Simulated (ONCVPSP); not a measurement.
**An ONCV potential for bromine, from input to tests**

Aim: build the potential from the settings below, then test how well it stands in for the atom: other configurations, scattering, ghost states and the plane-wave cutoff that it needs.

The numbers are computed with ONCVPSP 4.0.1.1 (patched build) (PBEsol, scalar-relativistic, spin-unpolarised reference atom).

### 1 The design

The settings as typed:

| Item | Value |
| --- | --- |
| element | bromine (Br, Z = 35) |
| type | optimised norm-conserving Vanderbilt (ONCV) |
| frozen core | [Ne] |
| valence charge | 25 |
| reference configuration | 3s2 3p6 3d10 4s2 4p5 |
| partial waves | 3s+4s: rc 1.05 bohr, ncon 4, nbas 7, qcut 14.4 1/bohr, 3 projectors, debl 2.1 Ha; 3p+4p: rc 1.10 bohr, ncon 5, nbas 9, qcut 13.8 1/bohr, 2 projectors; 3d: rc 0.95 bohr, ncon 3, nbas 7, qcut 19.1 1/bohr, 2 projectors, debl 0.3 Ha; f scattering state at 0.18 Ha: rc 1.00 bohr, ncon 4, nbas 8, qcut 11.4 1/bohr, 2 projectors, debl 1.3 Ha |
| local potential | polynomial inside 0.75 bohr (lpopt 5, dvloc0 2 Ha) |
| core correction | not asked for |

The outer shells as boxes (Hund's rule for the drawing; the calculation is spin-unpolarised):

```
[Ne] core
3s [↑↓]
3p [↑↓][↑↓][↑↓]
3d [↑↓][↑↓][↑↓][↑↓][↑↓]
4s [↑↓]
4p [↑↓][↑↓][↑ ]
```

### 2 Generation

Br.dat reads:

```
# ATOM AND REFERENCE CONFIGURATION
# atsym  z   nc   nv     iexc    psfile
  Br 35.00    3    5  -116133      upf
#
#   n    l    f
    1    0    2.00
    2    0    2.00
    2    1    6.00
    3    0    2.00
    3    1    6.00
    3    2   10.00
    4    0    2.00
    4    1    5.00
#
# PSEUDOPOTENTIAL AND OPTIMIZATION
# lmax
    3
#
#   l,   rc,      ep,       ncon, nbas, qcut
    0    1.05    0.00    4    7   14.40
    1    1.10    0.00    5    9   13.80
    2    0.95    0.00    3    7   19.10
    3    1.00    0.18    4    8   11.40
#
# LOCAL POTENTIAL
# lloc, lpopt,  rc(5),   dvloc0
    4    5    0.75    2.00
#
# VANDERBILT-KLEINMAN-BYLANDER PROJECTORs
# l, nproj, debl
    0    3    2.10
    1    2    3.30
    2    2    0.30
    3    2    1.30
#
# MODEL CORE CHARGE
# icmod, fcfact, rcfact
    0    0.00    0.00
#
# LOG DERIVATIVE ANALYSIS
# epsh1, epsh2, depsh
  -10.00    5.00    0.04
#
# OUTPUT GRID
# rlmax, drl
    6.00    0.01
#
# TEST CONFIGURATIONS
# ncnf
    4
# nvcnf
#   n    l    f
    5
    3    0    2.00
    3    1    6.00
    3    2   10.00
    4    0    2.00
    4    1    4.00
#
    5
    3    0    2.00
    3    1    6.00
    3    2   10.00
    4    0    2.00
    4    1    3.00
#
    5
    3    0    2.00
    3    1    6.00
    3    2   10.00
    4    0    2.00
    4    1    2.00
#
    5
    3    0    2.00
    3    1    6.00
    3    2    9.00
    4    0    2.00
    4    1    6.00
#
```

On the command line:

```bash
$ oncvpsp.x < Br.dat > Br.out
```

Output in Br.out (without the consistency checks and plot data):

```text
ONCVPSP  (Optimized Norm-Conservinng Vanderbilt PSeudopotential)
scalar-relativistic version 4.0.1.1, modified

#   n    l    f        energy (Ha)
    1    0    2.00    -4.8906025E+02
    2    0    2.00    -6.3643278E+01
    2    1    6.00    -5.6147696E+01
    3    0    2.00    -8.7328206E+00
    3    1    6.00    -6.3670451E+00
    3    2   10.00    -2.4516411E+00
    4    0    2.00    -7.3990576E-01
    4    1    5.00    -2.8867542E-01

Reference configufation results
  iterations    24
  all-electron total energy (Ha)   -2.60468926D+03

Begin loop to  construct optimized pseudo wave functions
and semi-local pseudopoentials for all angular momenta

   Wellstate for l =  0  n =  5
     eigenvalue =   1.3601
     asymptotic potential =   1.8601
     half-point radius =  2.5105

Calculating optimized projector #   1

 for l=   0

    Fraction of norm inside rc  0.979944
    Optimizing pswf for qcut=  14.40 a_B^-1,  ecut= 103.73 Ha
    Residual kinetic energy error=  1.17D-07 Ha

    Energy error per electron        Cutoff
         Ha          eV             Ha
         0.01000     0.27211       40.58
         0.00100     0.02721       59.53
         0.00010     0.00272       73.21
         0.00001     0.00027       83.99

Calculating optimized projector #   2

 for l=   0

    Fraction of norm inside rc  0.124060
    Optimizing pswf for qcut=  14.40 a_B^-1,  ecut= 103.73 Ha
    Residual kinetic energy error=  1.30D-07 Ha

    Energy error per electron        Cutoff
         Ha          eV             Ha
         0.01000     0.27211       36.65
         0.00100     0.02721       60.36
         0.00010     0.00272       75.57
         0.00001     0.00027       86.87

Calculating optimized projector #   3

 for l=   0

    Fraction of norm inside rc  0.072087
    Optimizing pswf for qcut=  14.40 a_B^-1,  ecut= 103.73 Ha
    Residual kinetic energy error=  1.50D-07 Ha

    Energy error per electron        Cutoff
         Ha          eV             Ha
         0.01000     0.27211       28.78
         0.00100     0.02721       59.17
         0.00010     0.00272       75.46
         0.00001     0.00027       87.42

Calculating optimized projector #   1

 for l=   1

    Fraction of norm inside rc  0.976268
    Optimizing pswf for qcut=  13.81 a_B^-1,  ecut=  95.40 Ha
    Residual kinetic energy error=  1.38D-06 Ha

    Energy error per electron        Cutoff
         Ha          eV             Ha
         0.01000     0.27211       57.64
         0.00100     0.02721       70.27
         0.00010     0.00272       80.66
         0.00001     0.00027       88.45

Calculating optimized projector #   2

 for l=   1

    Fraction of norm inside rc  0.075765
    Optimizing pswf for qcut=  13.81 a_B^-1,  ecut=  95.40 Ha
    Residual kinetic energy error=  6.37D-07 Ha

    Energy error per electron        Cutoff
         Ha          eV             Ha
         0.01000     0.27211       45.82
         0.00100     0.02721       61.24
         0.00010     0.00272       74.17
         0.00001     0.00027       84.74

WARNING wellstate: negative energy specified for n= 4 l=  2
WARNING scattering state with energy  0.25000000
WARNING will be used for the first projector

   Wellstate for l =  2  n =  4
     eigenvalue =   0.2500
     asymptotic potential =   0.7500
     half-point radius =  5.9730

Calculating optimized projector #   1

 for l=   2

    Fraction of norm inside rc  0.891477
    Optimizing pswf for qcut=  19.11 a_B^-1,  ecut= 182.57 Ha
    Residual kinetic energy error=  9.27D-08 Ha

    Energy error per electron        Cutoff
         Ha          eV             Ha
         0.01000     0.27211      115.04
         0.00100     0.02721      134.14
         0.00010     0.00272      149.63
         0.00001     0.00027      162.18

Calculating optimized projector #   2

 for l=   2

    Fraction of norm inside rc  0.013584
    Optimizing pswf for qcut=  19.11 a_B^-1,  ecut= 182.57 Ha
    Residual kinetic energy error=  1.01D-08 Ha

    Energy error per electron        Cutoff
         Ha          eV             Ha
         0.01000     0.27211       80.83
         0.00100     0.02721      108.11
         0.00010     0.00272      130.41
         0.00001     0.00027      147.45

   Wellstate for l =  3  n =  4
     eigenvalue =   0.1800
     asymptotic potential =   0.6800
     half-point radius = 17.0790

   Wellstate for l =  3  n =  5
     eigenvalue =   1.4800
     asymptotic potential =   1.9800
     half-point radius =  4.8715

Calculating optimized projector #   1

 for l=   3

    Fraction of norm inside rc  0.000004
    Optimizing pswf for qcut=  11.39 a_B^-1,  ecut=  64.87 Ha
    Residual kinetic energy error=  4.13D-09 Ha

    Energy error per electron        Cutoff
         Ha          eV             Ha
         0.01000     0.27211        0.32
         0.00100     0.02721        0.73
         0.00010     0.00272        2.43
         0.00001     0.00027        8.29

Calculating optimized projector #   2

 for l=   3

    Fraction of norm inside rc  0.006816
    Optimizing pswf for qcut=  11.39 a_B^-1,  ecut=  64.87 Ha
    Residual kinetic energy error=  1.08D-05 Ha

    Energy error per electron        Cutoff
         Ha          eV             Ha
         0.01000     0.27211       13.48
         0.00100     0.02721       32.54
         0.00010     0.00272       50.87
         0.00001     0.00027       65.31

Construct Vanderbilt / Kleinmman-Bylander projectors

B matrix Hermiticity error, ll=   0
   1   2    2.0935E-03
   1   3   -1.9424E-03
   2   3    1.7423E-04

  Orthonormal projector coefficients  3.3555E+01  7.6069E+00  1.3155E+00

B matrix Hermiticity error, ll=   1
   1   2    1.1444E-03

  Orthonormal projector coefficients  1.3002E+01 -1.7245E+00

B matrix Hermiticity error, ll=   2
   1   2    2.5661E-04

  Orthonormal projector coefficients -2.2316E+01 -5.8749E+00

B matrix Hermiticity error, ll=   3
   1   2    6.3693E-08

  Orthonormal projector coefficients -2.9356E+01 -2.0932E+00

Pseudoatom total energy -410.605710

Diagnostic tests using Vanderbilt-Kleinman-Bylander pseudopotentials
  1 or more projectors used as specified by nproj input data

   l    rcore       rmatch      e in        delta e   norm test  slope test

   0   1.0556448   1.0876965  -8.7328206   0.0000446   1.0004112   1.0003597
   0   1.0556448   1.0876965  -0.7399058   0.0000236   1.0000826   1.0000482
   0   1.0556448   1.0876965   1.3600942   0.0001764   1.0004049   1.0004049

   1   1.1007880   1.1342103  -6.3670451   0.0005437   0.9999472   0.9999821
   1   1.1007880   1.1342103  -0.2886754   0.0000452   1.0001487   1.0000419

   2   0.9535691   0.9825215  -2.4516411  -0.0000364   1.0002871   1.0003273
   2   0.9535691   0.9825215   0.2500000   0.0000201   1.0005111   1.0005111

   3   1.0003132   1.0306849   0.1800000   0.0001426   1.0001213   1.0001213
   3   1.0003132   1.0306849   1.4800000   0.0001831   1.0001586   1.0001586

 Testing for bound ghosts
   n   l    E NL Schr. Eq   E Basis Diag.   E Cutoff

   1   0       -8.732776       -8.732776    237.89
   2   0       -0.739882       -0.676293    237.89

   2   1       -6.366501       -6.366501    328.16
   3   1       -0.288630       -0.163995    328.16

   3   2       -2.451677       -2.451384    284.95

 Testing for highly-localized positive-energy ghosts
       l    <radius>/rc     E Basis Diag.   E Cutoff

Test configuration 0

   n   l     f        eae           eps        diff
   1   0  2.0000 -489.06024885
   2   0  2.0000  -63.64327771
   2   1  6.0000  -56.14769648
   3   0  2.0000   -8.73282064   -8.73277601    4.46D-05
   3   1  6.0000   -6.36704511   -6.36650140    5.44D-04
   3   2 10.0000   -2.45164107   -2.45167742   -3.64D-05
   4   0  2.0000   -0.73990576   -0.73988215    2.36D-05
   4   1  5.0000   -0.28867542   -0.28863025    4.52D-05

    Total energies and differences
      AE_ref= -2.60468926D+03  AE_tst= -2.60468926D+03  dif=  0.00D+00
      PS_ref= -4.10605710D+02  PS_tst= -4.10605710D+02  dif= -5.46D-12
      PSP excitation error=  5.46D-12

Test configuration 1

   n   l     f        eae           eps        diff
   1   0  2.0000 -489.47823197
   2   0  2.0000  -64.05788341
   2   1  6.0000  -56.56275447
   3   0  2.0000   -9.14512618   -9.14524999   -1.24D-04
   3   1  6.0000   -6.77925783   -6.77869157    5.66D-04
   3   2 10.0000   -2.86325146   -2.86326592   -1.45D-05
   4   0  2.0000   -1.11729592   -1.11727038    2.55D-05
   4   1  4.0000   -0.64219935   -0.64213551    6.38D-05

    Total energies and differences
      AE_ref= -2.60468926D+03  AE_tst= -2.60422792D+03  dif=  4.61D-01
      PS_ref= -4.10605710D+02  PS_tst= -4.10144342D+02  dif=  4.61D-01
      PSP excitation error= -2.93D-05

Test configuration 2

   n   l     f        eae           eps        diff
   1   0  2.0000 -489.96371858
   2   0  2.0000  -64.53685377
   2   1  6.0000  -57.04257011
   3   0  2.0000   -9.61954178   -9.62005676   -5.15D-04
   3   1  6.0000   -7.25346493   -7.25290849    5.56D-04
   3   2 10.0000   -3.33630367   -3.33631158   -7.90D-06
   4   0  2.0000   -1.53830252   -1.53829491    7.61D-06
   4   1  3.0000   -1.03794256   -1.03786262    7.99D-05

    Total energies and differences
      AE_ref= -2.60468926D+03  AE_tst= -2.60339109D+03  dif=  1.30D+00
      PS_ref= -4.10605710D+02  PS_tst= -4.09307438D+02  dif=  1.30D+00
      PSP excitation error= -9.86D-05

Test configuration 3

   n   l     f        eae           eps        diff
   1   0  2.0000 -490.50774223
   2   0  2.0000  -65.07078415
   2   1  6.0000  -57.57779104
   3   0  2.0000  -10.14628058  -10.14744890   -1.17D-03
   3   1  6.0000   -7.77985636   -7.77935070    5.06D-04
   3   2 10.0000   -3.86092786   -3.86094579   -1.79D-05
   4   0  2.0000   -1.99335586   -1.99339270   -3.68D-05
   4   1  2.0000   -1.46711913   -1.46702661    9.25D-05

    Total energies and differences
      AE_ref= -2.60468926D+03  AE_tst= -2.60214127D+03  dif=  2.55D+00
      PS_ref= -4.10605710D+02  PS_tst= -4.08057494D+02  dif=  2.55D+00
      PSP excitation error= -2.22D-04

Test configuration 4

   n   l     f        eae           eps        diff
   1   0  2.0000 -489.61738685
   2   0  2.0000  -64.26236622
   2   1  6.0000  -56.76229514
   3   0  2.0000   -9.20034057   -9.20564103   -5.30D-03
   3   1  6.0000   -6.82636935   -6.82215309    4.22D-03
   3   2  9.0000   -2.90507926   -2.88931516    1.58D-02
   4   0  2.0000   -0.82170909   -0.82206746   -3.58D-04
   4   1  6.0000   -0.33645244   -0.33636194    9.05D-05

    Total energies and differences
      AE_ref= -2.60468926D+03  AE_tst= -2.60232574D+03  dif=  2.36D+00
      PS_ref= -4.10605710D+02  PS_tst= -4.08248685D+02  dif=  2.36D+00
      PSP excitation error=  6.50D-03
```

It took 8.2 s on 1 thread of Neoverse-N1, shared host.

The projector energies used in the d channel were -2.452, 0.250 Ha; the program set a typed value aside.

Partial waves on a coarse radial grid (AE all-electron, PS pseudo):

```csv
r (bohr),3d AE,3d PS,3p AE,3p PS
0.055,0.0651,0.0115,-0.5587,0.0509
0.110,0.2936,0.0842,-0.7653,0.1942
0.165,0.5914,0.2525,-0.4208,0.4073
0.220,0.8665,0.5096,0.1335,0.6576
0.275,1.0760,0.8109,0.6587,0.9090
0.330,1.2116,1.0946,1.0547,1.1291
0.385,1.2800,1.3061,1.3026,1.2941
0.440,1.2950,1.4161,1.4214,1.3917
0.495,1.2709,1.4260,1.4421,1.4207
0.550,1.2202,1.3608,1.3956,1.3896
0.605,1.1529,1.2542,1.3069,1.3126
0.660,1.0761,1.1356,1.1950,1.2053
0.715,0.9949,1.0230,1.0731,1.0828
0.770,0.9130,0.9231,0.9503,0.9569
0.825,0.8330,0.8353,0.8324,0.8358
0.880,0.7562,0.7563,0.7226,0.7240
0.935,0.6839,0.6837,0.6229,0.6232
0.990,0.6166,0.6164,0.5337,0.5338
1.045,0.5544,0.5542,0.4551,0.4551
1.100,0.4974,0.4973,0.3865,0.3865
1.155,0.4455,0.4454,0.3271,0.3271
1.210,0.3985,0.3984,0.2760,0.2760
1.265,0.3559,0.3558,0.2323,0.2323
1.320,0.3175,0.3174,0.1951,0.1951
1.375,0.2830,0.2829,0.1635,0.1635
1.430,0.2520,0.2519,0.1368,0.1368
```

### 3 Transferability, from the output's test configurations

The tests as a table, with energies relative to 3s2 3p6 3d10 4s2 4p5.

| valence configuration | charge | ΔE all-electron (eV) | error AE − PS (meV) |
| --- | --- | --- | --- |
| 3s2 3p6 3d10 4s2 4p4 | +1 | 12.554 | -0.8 |
| 3s2 3p6 3d10 4s2 4p3 | +2 | 35.325 | -2.7 |
| 3s2 3p6 3d10 4s2 4p2 | +3 | 69.334 | -6.0 |
| 3s2 3p6 3d9 4s2 4p6 | 0 | 64.315 | +177 |

### 4 Logarithmic derivatives

Taken from the files of the generation run. The phase is arctan(r·R′/R) of the radial function R, unwrapped, with energies in Ha. A pole is an energy at which the radial function vanishes at the test radius. The pseudo phase is shifted by a multiple of π to meet the all-electron one at the reference energy. Levels narrower than the energy grid can be missing from the poles. The last column is the largest difference on the grid between −0.5 and +0.5 Ha.

| channel | radius (bohr) | reference (Ha) | poles AE | poles PS | window around the reference with phases within 0.05 rad (Ha) | largest difference near zero (rad) |
| --- | --- | --- | --- | --- | --- | --- |
| s | 1.07 | -0.74 | -8.25 | -8.25 | the whole range | 0.000 |
| p | 1.11 | -0.29 | -5.92 | -5.92 | the whole range | 0.000 |
| d | 0.97 | -2.45 | -1.25 | -1.25 | the whole range | 0.000 |
| f | 1.01 | 0.18 | none | none | the whole range | 0.000 |

Phases (rad) along the scan:

```csv
E (Ha),p AE,p PS,d AE,d PS
-9.96,1.231,1.231,1.234,1.234
-9.16,1.180,1.180,1.208,1.208
-8.36,1.086,1.087,1.175,1.175
-7.56,0.812,0.812,1.132,1.132
-6.76,-0.779,-0.778,1.072,1.072
-5.96,-1.558,-1.557,0.979,0.979
-5.16,-1.728,-1.728,0.817,0.817
-4.36,-1.819,-1.819,0.471,0.471
-3.56,-1.895,-1.895,-0.297,-0.297
-2.76,-1.975,-1.975,-1.062,-1.062
-1.96,-2.075,-2.075,-1.411,-1.411
-1.16,-2.217,-2.217,-1.587,-1.587
-0.36,-2.439,-2.439,-1.704,-1.704
0.44,-2.803,-2.802,-1.802,-1.802
1.24,-3.311,-3.311,-1.898,-1.898
2.04,-3.780,-3.779,-2.010,-2.010
2.84,-4.085,-4.084,-2.158,-2.158
3.64,-4.269,-4.269,-2.376,-2.374
4.44,-4.387,-4.386,-2.712,-2.708
```

### 5 Plane-wave cutoff and ghosts

From the same output: the cutoffs (Ha) at which the residual kinetic energy of the hardest occupied pseudo-wave falls to 1 and 0.1 mHa per electron are 134 Ha and 150 Ha.

The program's own ghost test: no bound ghost flagged; no localised positive-energy state flagged.

Cutoff (Ha) at which the first wave of each channel reaches a given error (Ha per electron):

```csv
error,s,p,d,f
1.0e-02,40.6,57.6,115.0,0.3
3.2e-03,51.4,64.3,124.8,0.4
1.0e-03,59.5,70.3,134.1,0.7
3.2e-04,66.5,75.6,142.2,1.3
1.0e-04,73.2,80.7,149.6,2.4
3.2e-05,79.0,84.8,156.6,4.5
1.0e-05,84.0,88.5,162.2,8.3
```

### 6 Summary of results

| quantity | value |
| --- | --- |
| cutoffs for 1 and 0.1 mHa per electron, occupied waves | 134 Ha and 150 Ha |
| bound ghosts | none found |
| GHOST(+) flags | none at low energy |
| largest miss of a reference level | 15 meV (3p) |
| largest test error (AE − PS) | +177 meV, for 3s2 3p6 3d9 4s2 4p6 |
| largest phase difference near zero energy, channels read | 0.000 rad |
| projector energies reset by the program | d: -2.452, 0.250 Ha |

**Reading.** By total energies transferability is fair for so large an energy: the largest error is 177 meV on 64.3 eV, for 3s2 3p6 3d9 4s2 4p6. That test lies far up in energy; among those under 40 eV, nearer to bonding, the largest error is 2.7 meV. By its cutoff, 134 Ha for the looser tolerance, it is very hard. At the looser tolerance the 3d wave is the slowest; 3p needs 70 Ha. No bound ghost shows below the valence levels. Near zero energy the phases of the channels with partial waves agree within 0.001 rad. All of this concerns the isolated atom, not yet a solid.
